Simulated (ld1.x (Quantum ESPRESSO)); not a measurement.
**An ultrasoft potential for terbium, from input to tests**

Do these settings give a usable potential? It is generated, then checked for transferability, scattering, ghosts and hardness.

The numbers are computed with ld1.x (Quantum ESPRESSO) 7.5 (PBEsol, scalar-relativistic, spin-unpolarised reference atom).

## 1. Starting point

Typed settings, in words:

```json
{
  "element": "terbium (Tb, Z = 65)",
  "type": "ultrasoft",
  "frozen core": "[Kr] 4d10",
  "valence charge": "19",
  "reference configuration": "4f8 5s2 5p6 5d1 6s2 6p0",
  "partial waves": "5s (bound): rcut 1.70, rcutus 2.20 bohr; 6s (bound): rcut 1.70, rcutus 2.20 bohr; 5p (bound): rcut 2.50, rcutus 2.95 bohr; 6p (bound, empty): rcut 2.50, rcutus 2.95 bohr; 5d (bound): rcut 1.55, rcutus 1.95 bohr; 5d channel at 2.2 Ry: rcut 1.55, rcutus 1.95 bohr; 4f (bound): rcut 1.10, rcutus 1.50 bohr; 4f channel at 0.25 Ry: rcut 1.10, rcutus 1.50 bohr",
  "local potential": "all-electron potential smoothed inside 2.35 bohr (lloc = -2)",
  "core correction": "not asked for",
  "augmentation charge": "PSQ, radius 0.80 bohr"
}
```

The outer shells as boxes (Hund's rule for the drawing; the calculation is spin-unpolarised):

```
[Kr] core
4d [↑↓][↑↓][↑↓][↑↓][↑↓]
4f [↑↓][↑ ][↑ ][↑ ][↑ ][↑ ][↑ ]
5s [↑↓]
5p [↑↓][↑↓][↑↓]
5d [↑ ][  ][  ][  ][  ]
6s [↑↓]
6p [  ][  ][  ]
```

## 2. Generating the potential

Tb.in reads:

```
 &input
   title='Tb', zed=65., rel=1, dft='PBESOL', iswitch=3,
   config='[Xe] 4f8 5d1 6s2 6p0',
   nld=4, rlderiv=3.20, eminld=-6.0, emaxld=5.0, deld=0.02
 /
 &inputp
   pseudotype=3, tm=.true., lloc=-2, rcloc=2.35,
   nlcc=.false.,
   which_augfun='PSQ', rmatch_augfun=0.80,
   file_pseudopw='Tb.UPF', file_wfcaegen='ae.wfc', file_wfcncgen='nc.wfc', file_beta='beta', file_chi='chi', file_wfcusgen='us.wfc'
 /
8
5S  1  0   2.00   0.00  1.70  2.20  0.0
6S  2  0   2.00   0.00  1.70  2.20  0.0
5P  2  1   6.00   0.00  2.50  2.95  0.0
6P  3  1   0.00   0.00  2.50  2.95  0.0
5D  3  2   1.00   0.00  1.55  1.95  0.0
5D  3  2   0.00   2.20  1.55  1.95  0.0
4F  4  3   8.00   0.00  1.10  1.50  0.0
4F  4  3   0.00   0.25  1.10  1.50  0.0
 &test
   configts(1)='4f8 5s2 5p6 5d1 6s2 6p0'
 /
```

The run is started by

```console
$ ld1.x < Tb.in > Tb.out
```

Output in Tb.out (without the banner and most projector matrices):

```text
     Program LD1 v.7.5
     --------------------------- All-electron run ----------------------------

     Tb
     scalar relativistic calculation

     atomic number is 65.00
     dft =PBESOL   lsd =0 sic =0 latt =0  beta=0.20 tr2=1.0E-14
     Exchange-correlation= PBESOL
                           (   1   4  10   8   0   0   0)
     mesh =1263 r(mesh) =  99.54529 a.u. xmin = -7.00 dx = 0.01250
     1 Ry =  13.60569312 eV, c = 137.03599908

     n l     nl                  e(Ry)          e(Ha)          e(eV)
     1 0     1S 1( 2.00)     -3810.7064     -1905.3532    -51847.3021
     2 0     2S 1( 2.00)      -632.1449      -316.0725     -8600.7702
     2 1     2P 1( 6.00)      -561.8107      -280.9053     -7643.8234
     3 0     3S 1( 2.00)      -140.6434       -70.3217     -1913.5508
     3 1     3P 1( 6.00)      -118.9577       -59.4789     -1618.5021
     4 0     4S 1( 2.00)       -28.2628       -14.1314      -384.5357
     4 1     4P 1( 6.00)       -21.1129       -10.5564      -287.2554
     3 2     3D 1(10.00)       -90.6944       -45.3472     -1233.9603
     5 0     5S 1( 2.00)        -3.7705        -1.8852       -51.2996
     5 1     5P 1( 6.00)        -2.0507        -1.0254       -27.9012
     4 2     4D 1(10.00)       -11.3007        -5.6504      -153.7542
     4 3     4F 1( 8.00)        -0.6618        -0.3309        -9.0044
     5 2     5D 1( 1.00)        -0.1797        -0.0899        -2.4455
     6 0     6S 1( 2.00)        -0.3099        -0.1549        -4.2161
     6 1     6P 1( 0.00)        -0.0965        -0.0482        -1.3126

     final scf error:  8.0E-15 reached in  31 iterations

     Etot =  -23409.727137 Ry,  -11704.863568 Ha, -318505.563513 eV

     Ekin =   25196.544806 Ry,   12598.272403 Ha,  342816.456387 eV
     Encl =  -57191.309448 Ry,  -28595.654724 Ha, -778127.405647 eV
     Eh   =    9088.163451 Ry,    4544.081726 Ha,  123650.762967 eV
     Exc  =    -503.125946 Ry,    -251.562973 Ha,   -6845.377220 eV

     normalization and overlap integrals

     s(1S/1S) =  1.000000  <r> =   0.0215  <r2> =    0.0006  r(max) =   0.0136
     s(2S/2S) =  1.000000  <r> =   0.0915  <r2> =    0.0099  r(max) =   0.0772
     s(2P/2P) =  1.000000  <r> =   0.0809  <r2> =    0.0080  r(max) =   0.0632
     s(3S/3S) =  1.000000  <r> =   0.2395  <r2> =    0.0655  r(max) =   0.2205
     s(3P/3P) =  1.000000  <r> =   0.2382  <r2> =    0.0657  r(max) =   0.2150
     s(4S/4S) =  1.000000  <r> =   0.5410  <r2> =    0.3303  r(max) =   0.5031
     s(4P/4P) =  1.000000  <r> =   0.5728  <r2> =    0.3732  r(max) =   0.5289
     s(3D/3D) =  1.000000  <r> =   0.2166  <r2> =    0.0551  r(max) =   0.1761
     s(5S/5S) =  1.000000  <r> =   1.3064  <r2> =    1.9206  r(max) =   1.1772
     s(5P/5P) =  1.000000  <r> =   1.5342  <r2> =    2.6775  r(max) =   1.3339
     s(4D/4D) =  1.000000  <r> =   0.6216  <r2> =    0.4482  r(max) =   0.5491
     s(4F/4F) =  1.000000  <r> =   0.8408  <r2> =    0.9338  r(max) =   0.5491
     s(5D/5D) =  1.000000  <r> =   2.8381  <r2> =   10.0238  r(max) =   1.9408
     s(6S/6S) =  1.000000  <r> =   3.9196  <r2> =   17.4610  r(max) =   3.3222
     s(6P/6P) =  1.000000  <r> =   5.5371  <r2> =   35.4839  r(max) =   4.4844

     ------------------------ End of All-electron run ------------------------

     --------------------- Generating US pseudopotential ---------------------

      Generating local potential from pseudized AE potential:
      Matching radius rcloc =   2.3500
      Enforcing V''(0)=0 (lloc=-2)

      Local pseudo, rcloc= 2.341 Estimated cut-off energy=     5.93 Ry
      Wfc-us  5S rcutus= 2.227  Estimated cut-off energy=    11.31 Ry
      Wfc-us  6S rcutus= 2.227  Estimated cut-off energy=    22.93 Ry
      Wfc-us  5P rcutus= 2.932  Estimated cut-off energy=    10.26 Ry
      Wfc-us  6P rcutus= 2.932  Estimated cut-off energy=    19.25 Ry
      Wfc-us  5D rcutus= 1.965  Estimated cut-off energy=    28.73 Ry
      Wfc-us  5D rcutus= 1.965  Estimated cut-off energy=    36.33 Ry
      Wfc-us  4F rcutus= 1.493  Estimated cut-off energy=    71.88 Ry
      Wfc-us  4F rcutus= 1.493  Estimated cut-off energy=   107.82 Ry

     Q pseudized with Bessel functions
     Expected ecutrho=     827.4774 due to l1=  3   l2=  3

     ------------------- End of pseudopotential generation -------------------

     [... the all-electron block is printed once more ...]


     Computing logarithmic derivative in   3.22000
     Computing logarithmic derivative in   3.22000
     Computing the partial wave expansion
     R is outside the sphere for l=    0 j= 0.00
     R is outside the sphere for l=    0 j= 0.00
     R is outside the sphere for l=    1 j= 0.00
     R is outside the sphere for l=    1 j= 0.00
     R is outside the sphere for l=    2 j= 0.00
     R is outside the sphere for l=    2 j= 0.00
     R is outside the sphere for l=    3 j= 0.00
     R is outside the sphere for l=    3 j= 0.00

     ---------------------- Testing the pseudopotential ----------------------

     Tb
     scalar relativistic calculation

     atomic number is 65.00   valence charge is 19.00
     dft =PBESOL   lsd =0 sic =0 latt =0  beta=0.20 tr2=1.0E-14
     mesh =1263 r(mesh) =  99.54529 xmin = -7.00 dx = 0.01250

     n l     nl             e AE (Ry)        e PS (Ry)    De AE-PS (Ry)
     4 3     4F   1( 8.00)       -0.66181       -0.66176       -0.00005
     1 0     5S   1( 2.00)       -3.77045       -3.77041       -0.00004
     2 1     5P   1( 6.00)       -2.05070       -2.05067       -0.00003
     3 2     5D   1( 1.00)       -0.17974       -0.17973       -0.00001
     2 0     6S   1( 2.00)       -0.30987       -0.30987       -0.00001
     3 1     6P   1( 0.00)       -0.09648       -0.09647       -0.00000

     eps = 3.8E-15  iter =  7

     Etot =  -23409.727137 Ry,  -11704.863568 Ha, -318505.563513 eV
     Etotps =  -262.195409 Ry,    -131.097705 Ha,   -3567.350274 eV

     Ekin =      49.668316 Ry,      24.834158 Ha,     675.771862 eV
     Encl =    -514.187432 Ry,    -257.093716 Ha,   -6995.876407 eV
     Ehrt =     244.642555 Ry,     122.321278 Ha,    3328.531533 eV
     Ecxc =     -27.073958 Ry,     -13.536979 Ha,    -368.359967 eV
     Epseu=     -15.244890 Ry,      -7.622445 Ha,    -207.417296 eV

     ---------------------- End of pseudopotential test ----------------------
```

Run time: 2.2 s. Hardware: 1 thread of Neoverse-N1, shared host. (Generation and the later configuration tests together.)

Partial waves on a coarse radial grid (AE all-electron, PS pseudo):

```tsv
r (bohr)	6p AE	6p PS	4f AE	4f PS
0.148	0.0677	0.0263	0.2226	0.0016
0.295	-0.0257	0.1001	0.7517	0.0224
0.443	-0.1112	0.2100	1.0514	0.0953
0.590	-0.0569	0.3366	1.0958	0.2331
0.738	0.0451	0.4608	1.0135	0.4094
0.885	0.1299	0.5613	0.8900	0.5618
1.033	0.1789	0.6237	0.7625	0.6367
1.180	0.1923	0.6383	0.6468	0.6198
1.328	0.1777	0.6038	0.5453	0.5441
1.475	0.1441	0.5266	0.4593	0.4593
1.623	0.0980	0.4170	0.3864	0.3864
1.770	0.0459	0.2910	0.3257	0.3257
1.918	-0.0090	0.1615	0.2747	0.2747
2.065	-0.0633	0.0425	0.2324	0.2324
2.213	-0.1159	-0.0596	0.1969	0.1969
2.360	-0.1650	-0.1406	0.1674	0.1674
2.508	-0.2108	-0.2032	0.1425	0.1425
2.655	-0.2523	-0.2511	0.1219	0.1219
2.802	-0.2898	-0.2898	0.1045	0.1045
2.950	-0.3235	-0.3235	0.0897	0.0897
3.098	-0.3533	-0.3533	0.0773	0.0773
3.245	-0.3791	-0.3791	0.0667	0.0667
3.393	-0.4013	-0.4013	0.0577	0.0577
3.540	-0.4200	-0.4200	0.0500	0.0500
3.688	-0.4354	-0.4354	0.0434	0.0434
3.835	-0.4477	-0.4477	0.0378	0.0378
```

## 3. Transferability test

Tb.test.in reads:

```
 &input
   title='Tb', zed=65., rel=1, dft='PBESOL', iswitch=2,
   config='[Xe] 4f8 5d1 6s2 6p0'
 /
 &test
   file_pseudo='Tb.UPF', nconf=8,
   configts(1)='4f8 5s2 5p6 5d1 6s2 6p0',
   configts(2)='4f9 5s2 5p6 5d0 6s2 6p0',
   configts(3)='4f9 5s2 5p6 5d0 6s1 6p0',
   configts(4)='4f9 5s2 5p6 5d0 6s0 6p0',
   configts(5)='4f8 5s2 5p6 5d1 6s1 6p0',
   configts(6)='4f9 5s2 5p6 5d0 6s0 6p1',
   configts(7)='4f9 5s2 5p6 5d0.5 6s1.5 6p0',
   configts(8)='4f9 5s2 5p5 5d0 6s2 6p0'
 /
```

The run is started by

```console
$ ld1.x < Tb.test.in > Tb.test.out
```

Tb.test.out, the pseudopotential blocks:

```text
     ---------------------- Testing the pseudopotential ----------------------

     Tb
     scalar relativistic calculation

     atomic number is 65.00   valence charge is 19.00
     dft =PBESOL   lsd =0 sic =0 latt =0  beta=0.20 tr2=1.0E-14
     mesh =1263 r(mesh) =  99.54529 xmin = -7.00 dx = 0.01250

     n l     nl             e AE (Ry)        e PS (Ry)    De AE-PS (Ry)
     4 3     4F   1( 8.00)       -0.66181       -0.66176       -0.00005
     1 0     5S   1( 2.00)       -3.77045       -3.77041       -0.00004
     2 1     5P   1( 6.00)       -2.05070       -2.05067       -0.00003
     3 2     5D   1( 1.00)       -0.17974       -0.17973       -0.00001
     2 0     6S   1( 2.00)       -0.30987       -0.30987       -0.00001
     3 1     6P   1( 0.00)       -0.09648       -0.09647       -0.00000

     eps = 2.6E-15  iter =  7

     Etot =  -23409.727137 Ry,  -11704.863568 Ha, -318505.563513 eV
     Etotps =  -262.195410 Ry,    -131.097705 Ha,   -3567.350283 eV

     Ekin =      49.668315 Ry,      24.834158 Ha,     675.771855 eV
     Encl =    -514.187432 Ry,    -257.093716 Ha,   -6995.876412 eV
     Ehrt =     244.642556 Ry,     122.321278 Ha,    3328.531538 eV
     Ecxc =     -27.073958 Ry,     -13.536979 Ha,    -368.359967 eV
     Epseu=     -15.244890 Ry,      -7.622445 Ha,    -207.417297 eV

     ---------------------- End of pseudopotential test ----------------------
```

7 tests gave no usable energy difference (4f9 5s2 5p6 5d0 6s2 6p0; 4f9 5s2 5p6 5d0 6s1 6p0; 4f9 5s2 5p6 5d0 6s0 6p0; 4f8 5s2 5p6 5d1 6s1 6p0; others); the test run stopped with "negative rho".

## 4. Logarithmic derivatives

Taken from the files of the generation run. The phase is arctan(r·u′/u) with u = r·R, unwrapped, with energies in Ry. A pole is an energy at which the radial function vanishes at the test radius. The pseudo phase is shifted by a multiple of π to meet the all-electron one at the reference energy. Levels narrower than the energy grid can be missing from the poles. The last column is the largest difference on the grid between −1 and +1 Ry.

```tsv
channel	radius (bohr)	reference (Ry)	poles AE	poles PS	window around the reference with phases within 0.05 rad (Ry)	largest difference near zero (rad)
s	3.22	-0.31	-3.75, 1.50	-3.75, 1.50	below 3.7	0.000
p	3.22	-0.10	-1.99, 2.62	-1.99, 2.37	below 3.1	0.022
d	3.22	-0.18	0.31, 4.65	0.31, 4.64	the whole range	0.000
f	3.22	-0.66	-0.65, 2.77	-0.65, 2.80	below 4.2	0.000
```

Phases (rad) along the scan:

```tsv
E (Ry)	p AE	p PS	f AE	f PS
-6.00	1.437	1.437	1.449	1.449
-5.48	1.430	1.430	1.444	1.444
-4.96	1.421	1.421	1.438	1.438
-4.44	1.411	1.411	1.432	1.432
-3.92	1.398	1.397	1.424	1.424
-3.40	1.380	1.379	1.415	1.415
-2.88	1.351	1.350	1.403	1.403
-2.36	1.260	1.258	1.389	1.389
-1.84	-1.703	-1.703	1.371	1.371
-1.32	-1.812	-1.813	1.344	1.344
-0.80	-1.898	-1.899	1.280	1.280
-0.28	-2.059	-2.059	-1.865	-1.865
0.24	-2.569	-2.571	-1.974	-1.974
0.76	-3.926	-3.948	-2.250	-2.250
1.28	-4.436	-4.455	-3.426	-3.423
1.80	-4.597	-4.618	-4.381	-4.379
2.32	-4.678	-4.705	-4.615	-4.612
2.84	-4.734	-4.773	-4.724	-4.720
3.36	-4.782	-4.849	-4.808	-4.801
3.88	-4.836	-4.978	-4.915	-4.896
4.40	-4.911	-5.406	-5.164	-5.083
4.92	-5.063	-7.088	-6.535	-5.914
```

## 5. Plane-wave convergence, by spherical Bessel functions

This step uses the generator's waves and projectors in a separate script. Basis: spherical Bessel functions vanishing at 20 bohr, q² up to the cutoff; potential fixed at the reference.

All-electron valence levels (Ry): 5s -3.7704, 6s -0.3099, 5p -2.0507, 6p -0.0965, 5d -0.1797, 4f -0.6618. The lowest levels of each channel (Ry) by cutoff; the last column sums, over occupied levels, occupation times the distance from the level at 400 Ry. A positive value at high cutoff is not a bound level.

```tsv
cutoff (Ry)	s #1	s #2	p #1	p #2	d #1	f #1	Σ f·Δε (mRy)
8	-3.7584	-0.2864	-2.0484	-0.0652	-0.0992	0.0980	6244.5
12	-3.7699	-0.3008	-2.0504	-0.0841	-0.1487	0.0980	6130.7
21	-3.7704	-0.3097	-2.0507	-0.0960	-0.1781	0.0974	6076.1
30	-3.7704	-0.3098	-2.0507	-0.0964	-0.1797	-0.3852	2213.4
40	-3.7704	-0.3099	-2.0507	-0.0964	-0.1797	-0.5844	619.5
55	-3.7704	-0.3099	-2.0507	-0.0964	-0.1797	-0.6567	41.1
70	-3.7704	-0.3099	-2.0507	-0.0964	-0.1798	-0.6607	9.1
90	-3.7704	-0.3099	-2.0507	-0.0964	-0.1798	-0.6614	3.1
120	-3.7704	-0.3099	-2.0507	-0.0964	-0.1798	-0.6617	0.9
160	-3.7704	-0.3099	-2.0507	-0.0964	-0.1798	-0.6618	0.2
400	-3.7704	-0.3099	-2.0507	-0.0964	-0.1798	-0.6618	0.0
```

The sum stays within 10 mRy from 70 Ry and within 1 mRy from 120 Ry. The sum leaves out empty levels, which can need more. Ghost test: no level below the all-electron spectrum of its channel (s, p, d, f tested).

## 6. What came out

| quantity | value |
| --- | --- |
| cutoffs for 10 and 1 mRy, occupied levels | 70 Ry and 120 Ry |
| bound ghosts | none found |
| configuration tests | no usable energy difference |
| largest phase difference near zero energy, channels read | 0.022 rad |
| lowest eigenvalue of the overlap (Bessel basis) | 0.077 (s) |
| density cutoff estimated by the generator | 827 Ry |

In words: The test run broke off, so later configurations gave nothing; no test gave an energy difference. The potential is of middling hardness: the looser tolerance needs 70 Ry. The slowest occupied level is 4f: taken alone it needs 80 Ry to come within 1 mRy, against 25 Ry for 5d. No bound ghost shows below the valence levels. Near zero energy the phases of the channels with partial waves agree within 0.022 rad. These are tests on the free atom; a crystal test is still owed.
